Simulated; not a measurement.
# RuS2: the cost of one run

Computed with an electronic-structure code (DFT PBE+D3(BJ), scalar-relativistic, plane waves, PAW, unless a step's input says otherwise).

## 1. The structure to begin with

Symmetry: P-6m2, No. 187, hexagonal system. The conventional cell has a = 3.242 Å, b = 3.242 Å, c = 20.044 Å, α = 90.00°, β = 90.00°, γ = 120.00°. Around Ru (site symmetry -6m2) lie 6 S at 2.41 Å. S (site symmetry 3m) is surrounded by 3 Ru at 2.41 Å.

Coordinates:

```
CELL_PARAMETERS angstrom
3.24233 0.00000 0.00000
-1.62116 2.80794 0.00000
0.00000 0.00000 20.04397
ATOMIC_POSITIONS crystal
Ru 0.00000 0.00000 0.50000
S 0.33333 0.66667 0.57593
S 0.33333 0.66667 0.42407
```

Free-standing sheet.

## 2. Relaxing the sheet and its cell in the plane

File input.yaml:

```yaml
crystal:
  lattice:
    - [3.24232976, 0.0, 0.0]
    - [-1.62116488, 2.80793994, 0.0]
    - [0.0, 0.0, 20.0439698329]
  atoms:
    - { symbol: Ru, position: [0.0, 0.0, 0.5], spin: 1.0 }
    - { symbol: S, position: [0.33333333, 0.66666667, 0.5759323093] }
    - { symbol: S, position: [0.33333333, 0.66666667, 0.4240676907] }
basis:
  ecutwfc: 420.0
  fft_grid_basis: typed
kpoints:
  mp_grid: { grid: [12, 12, 1] }
hamiltonian:
  xc: pbe
  dispersion: d3bj
  pseudopotentials: { kind: paw }
scf:
  occupations: { method: gaussian, width: 0.05 }
output:
  forces: true
  eigenvalues: true
  populations: true
  stress: true
efield:
  axis: 3
  dipole_correction: true
  ramp_width: 0.04
magnetization:
  spin_polarized: true
relax:
  adjacent_minimum: "off"
  f_tol: 0.02
  max_steps: 60
  cell: { fix: [c, alpha, beta], stress_tol: 0.05 }
```

Run with:

```bash
$ dft run input.yaml --threads 1 --pin off --max-ram 2211MiB --backend cpu --events-out ev --progress --plain --runs-dir out
```

Q: Estimate wall time and peak memory on 1 thread of Arm Neoverse V1, shared host.

About 1.8 min, with a peak of 0.46 GiB.
